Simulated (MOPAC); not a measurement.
# AlSiN2H7O (SMILES [NH2][Al]([NH2])[O][SiH3]): PM6, part 2 of 2

MOPAC 23.2.5. The steps go on from the part before.

**3. The doublet cation: the energy at PM6**

Contents of run.mop:

```
PM6 UHF 1SCF DOUBLET DISP CHARGE=1 AUX(PRECISION=6) T=10M THREADS=1
PM6 energy

N     -1.468434 +1     0.360320 +1     1.554817 +1
Al    -0.274823 +1    -0.267359 +1     0.366843 +1
N      0.638259 +1    -1.790169 +1     0.689765 +1
O     -0.519460 +1     0.186218 +1    -1.389926 +1
Si     0.861862 +1     1.009137 +1    -1.187045 +1
H     -1.891516 +1    -0.369137 +1     2.144058 +1
H     -2.249276 +1     0.880594 +1     1.133629 +1
H      1.178468 +1    -1.797563 +1     1.561317 +1
H      1.265975 +1    -2.109762 +1    -0.056048 +1
H      1.117232 +1     1.276096 +1     0.295408 +1
H      2.017186 +1     0.258488 +1    -1.667897 +1
H      0.746174 +1     2.322645 +1    -1.798734 +1
```

The run is started by

```
$ mopac run.mop
```

run.out:

```text
MOPAC v23.2.5
PM6 CALCULATION RESULTS

 *  PM6        - The PM6 Hamiltonian to be used
 *  DOUBLET    - SPIN STATE DEFINED AS A DOUBLET
 *  UHF        - UNRESTRICTED HARTREE-FOCK CALCULATION
 *
 *
 *
 *                 CHARGE ON SYSTEM = +1
 *
 *
 *
 *  1SCF       - DO 1 SCF AND THEN STOP
 *  THREADS=1  - MULTI-THREADING NOT USED
 *  AUX        - OUTPUT AUXILIARY INFORMATION
 *  DISP       - PRINT DISPERSION AND HYDROGEN BOND ENERGIES
PM6 UHF 1SCF DOUBLET DISP CHARGE=1 AUX(PRECISION=6) T=10M THREADS=1
 PM6 energy

   ATOM   CHEMICAL          X               Y               Z
  NUMBER   SYMBOL      (ANGSTROMS)     (ANGSTROMS)     (ANGSTROMS)

     1       N         -1.46843400  *   0.36032000  *   1.55481700  *
     2      Al         -0.27482300  *  -0.26735900  *   0.36684300  *
     3       N          0.63825900  *  -1.79016900  *   0.68976500  *
     4       O         -0.51946000  *   0.18621800  *  -1.38992600  *
     5      Si          0.86186200  *   1.00913700  *  -1.18704500  *
     6       H         -1.89151600  *  -0.36913700  *   2.14405800  *
     7       H         -2.24927600  *   0.88059400  *   1.13362900  *
     8       H          1.17846800  *  -1.79756300  *   1.56131700  *
     9       H          1.26597500  *  -2.10976200  *  -0.05604800  *
    10       H          1.11723200  *   1.27609600  *   0.29540800  *
    11       H          2.01718600  *   0.25848800  *  -1.66789700  *
    12       H          0.74617400  *   2.32264500  *  -1.79873400  *

          CARTESIAN COORDINATES

    NO.       ATOM           X           Y           Z

     1         N         -1.4684      0.3603      1.5548
     2        Al         -0.2748     -0.2674      0.3668
     3         N          0.6383     -1.7902      0.6898
     4         O         -0.5195      0.1862     -1.3899
     5        Si          0.8619      1.0091     -1.1870
     6         H         -1.8915     -0.3691      2.1441
     7         H         -2.2493      0.8806      1.1336
     8         H          1.1785     -1.7976      1.5613
     9         H          1.2660     -2.1098     -0.0560
    10         H          1.1172      1.2761      0.2954
    11         H          2.0172      0.2585     -1.6679
    12         H          0.7462      2.3226     -1.7987

           Empirical Formula: H7 N2 O Al Si  =    12 atoms

      MOLECULAR POINT GROUP   :   C1

 DOUBLET STATE CALCULATION

          UHF CALCULATION, NO. OF ALPHA ELECTRONS =   15
                           NO. OF BETA  ELECTRONS =   14

 -------------------------------------------------------------------------------
 PM6 UHF 1SCF DOUBLET DISP CHARGE=1 AUX(PRECISION=6) T=10M THREADS=1
 PM6 energy

     1SCF WAS SPECIFIED, SO BFGS WAS NOT USED
     SCF FIELD WAS ACHIEVED

                              PM6 CALCULATION

          FINAL HEAT OF FORMATION =         85.37058 KCAL/MOL =     357.19052 KJ/MOL

          TOTAL ENERGY            =     -19944.90272 KCAL/MOL = ELECTRONIC ENERGY + CORE-CORE REPULSION
          ENERGY OF ATOMS         =      20030.27330 KCAL/MOL
                              SUM =         85.37058 KCAL/MOL
          DISPERSION ENERGY       =          0.00000 KCAL/MOL
                              SUM =         85.37058 KCAL/MOL = FINAL HEAT OF FORMATION

          TOTAL ENERGY            =       -864.89284 EV
          ELECTRONIC ENERGY       =      -2785.50086 EV
          CORE-CORE REPULSION     =       1920.60802 EV
          COSMO AREA              =        139.22 SQUARE ANGSTROMS
          COSMO VOLUME            =        134.14 CUBIC ANGSTROMS

          IONIZATION POTENTIAL    =         14.052976 EV
          ALPHA SOMO LUMO (EV)    =        -14.084 -5.023
          BETA  SOMO LUMO (EV)    =        -14.053 -8.619
          NO. OF ALPHA ELECTRONS  =         15
          NO. OF BETA  ELECTRONS  =         14
          MOLECULAR WEIGHT        =        106.1351         POINT GROUP:  C1

          MOLECULAR DIMENSIONS (Angstroms)

            Atom       Atom       Distance
            H    11    H     6     5.49571
            H    12    H     8     4.71534
            O     4    H    10     2.54545

          SCF CALCULATIONS        =          1

          WALL-CLOCK TIME         =      0.023 SECONDS
          COMPUTATION TIME        =      0.025 SECONDS

   ATOM   CHEMICAL          X               Y               Z
  NUMBER   SYMBOL      (ANGSTROMS)     (ANGSTROMS)     (ANGSTROMS)

     1       N         -1.46843400  *   0.36032000  *   1.55481700  *
     2      Al         -0.27482300  *  -0.26735900  *   0.36684300  *
     3       N          0.63825900  *  -1.79016900  *   0.68976500  *
     4       O         -0.51946000  *   0.18621800  *  -1.38992600  *
     5      Si          0.86186200  *   1.00913700  *  -1.18704500  *
     6       H         -1.89151600  *  -0.36913700  *   2.14405800  *
     7       H         -2.24927600  *   0.88059400  *   1.13362900  *
     8       H          1.17846800  *  -1.79756300  *   1.56131700  *
     9       H          1.26597500  *  -2.10976200  *  -0.05604800  *
    10       H          1.11723200  *   1.27609600  *   0.29540800  *
    11       H          2.01718600  *   0.25848800  *  -1.66789700  *
    12       H          0.74617400  *   2.32264500  *  -1.79873400  *

                             CARTESIAN COORDINATES

   1    N       -1.468434000     0.360320000     1.554817000
   2   Al       -0.274823000    -0.267359000     0.366843000
   3    N        0.638259000    -1.790169000     0.689765000
   4    O       -0.519460000     0.186218000    -1.389926000
   5   Si        0.861862000     1.009137000    -1.187045000
   6    H       -1.891516000    -0.369137000     2.144058000
   7    H       -2.249276000     0.880594000     1.133629000
   8    H        1.178468000    -1.797563000     1.561317000
   9    H        1.265975000    -2.109762000    -0.056048000
  10    H        1.117232000     1.276096000     0.295408000
  11    H        2.017186000     0.258488000    -1.667897000
  12    H        0.746174000     2.322645000    -1.798734000

           Empirical Formula: H7 N2 O Al Si  =    12 atoms

      MOLECULAR POINT GROUP   :   C1

          ALPHA EIGENVALUES
 -38.24875 -33.99046 -33.38647 -24.62460 -23.74783 -22.71360 -20.99763 -20.43388
 -19.55929 -18.47500 -17.44133 -16.70719 -15.91519 -14.85363 -14.08362  -5.02335
  -3.56084  -3.34291  -2.90909  -2.55536  -1.64907  -1.57689  -1.20928  -1.11530
  -0.43669   0.15628   0.16240   0.37235   1.22056   1.72156   2.62227   3.11224
  83.70916  84.04611  84.45111  85.44303  85.57550

           BETA EIGENVALUES
 -36.17630 -33.98650 -33.38106 -23.97854 -23.48191 -22.02300 -20.54015 -19.48812
 -18.48262 -17.43394 -16.68084 -15.88734 -14.79854 -14.05298  -8.61868  -4.71729
  -3.42092  -3.13775  -2.79503  -2.51829  -1.63267  -1.49424  -1.01146  -0.86264
  -0.30804   0.23057   0.35617   0.44424   1.24472   1.74744   2.63470   3.11461
  83.67326  83.95922  84.38320  85.36721  85.51262

              NET ATOMIC CHARGES AND DIPOLE CONTRIBUTIONS

  ATOM NO.   TYPE          CHARGE      No. of ELECS.   s-Pop       p-Pop       d-Pop
    1          N          -0.740984        5.7410     1.60876     4.13223
    2         Al           1.038373        1.9616     0.70230     1.15897     0.10037
    3          N          -0.100104        5.1001     1.53069     3.56942
    4          O          -0.575196        6.5752     1.77055     4.80465
    5         Si           0.401653        3.5983     1.09112     1.54941     0.95782
    6          H           0.241900        0.7581     0.75810
    7          H           0.268239        0.7318     0.73176
    8          H           0.266656        0.7333     0.73334
    9          H           0.273121        0.7269     0.72688
   10          H          -0.003788        1.0038     1.00379
   11          H          -0.054869        1.0549     1.05487
   12          H          -0.015001        1.0150     1.01500
 DIPOLE           X         Y         Z       TOTAL
 POINT-CHG.     4.158    -5.152     4.527     8.020
 HYBRID        -0.384    -0.973    -0.435     1.133
 SUM            3.774    -6.124     4.092     8.276

          ATOMIC ORBITAL ELECTRON POPULATIONS

     Atom    s        px        py        pz      x^2-y^2     xz        z^2       yz        xy
    1  N   1.60876   1.35643   1.37843   1.39737
    2 Al   0.70230   0.39286   0.35133   0.41478   0.01100   0.02082   0.02554   0.01879   0.02422
    3  N   1.53069   1.19693   1.15013   1.22236
    4  O   1.77055   1.64860   1.68965   1.46639
    5 Si   1.09112   0.40955   0.61225   0.52761   0.27848   0.12571   0.21931   0.11043   0.22389
    6  H   0.75810
    7  H   0.73176
    8  H   0.73334
    9  H   0.72688
   10  H   1.00379
   11  H   1.05487
   12  H   1.01500

                    (SZ)    =    0.500000
                    (S**2)  =    0.758573

          ATOMIC ORBITAL SPIN POPULATIONS

    Atom   Total    s     px     py     pz   x^2-y^2  xz     z^2    yz     xy
         Atomic
    1  N  0.0005  0.000  0.000  0.000 -0.000
    2 Al -0.0245 -0.005 -0.005 -0.017  0.000  0.002  0.000 -0.000 -0.000  0.001
    3  N  1.0646  0.084  0.351  0.563  0.066
    4  O  0.0008  0.000  0.002  0.003 -0.004
    5 Si -0.0015 -0.003  0.001 -0.007  0.001  0.000  0.000  0.001  0.005 -0.000
    6  H -0.0002 -0.000
    7  H -0.0003 -0.000
    8  H -0.0438 -0.044
    9  H -0.0420 -0.042
   10  H  0.0288  0.029
   11  H -0.0002 -0.000
   12  H  0.0178  0.018

 *                    *
 * JOB ENDED NORMALLY *
 *                    *

 TOTAL JOB TIME:             0.03 SECONDS

 == MOPAC DONE ==
```

Run time: 0.06 s. Hardware: 1 thread of Arm Neoverse N1, shared host.

**4. What came out**

What follows sums up all 2 parts.

Level: PM6.

```
                                          quantity            value
                     run 2, PM6: heat of formation  -124.7 kcal/mol
            run 2, PM6: lowest harmonic wavenumber          78 cm⁻¹
           run 2, PM6: highest harmonic wavenumber        2838 cm⁻¹
                     run 2, PM6: zero-point energy     203.6 kJ/mol
                      doublet cation: total energy     -31.78423 Eh
        doublet cation: HOMO energy (over α and β)        -14.05 eV
        doublet cation: LUMO energy (over α and β)         -8.62 eV
                 doublet cation: heat of formation    85.4 kcal/mol
                              doublet cation: ⟨S²⟩            0.759
vertical ionisation energy (to the doublet cation)         9.108 eV
```

**Reading.** The vertical ionisation energy comes to 9.11 eV (879 kJ/mol). All 30 modes (run 2, PM6) are real, so the shape is a minimum at this level.
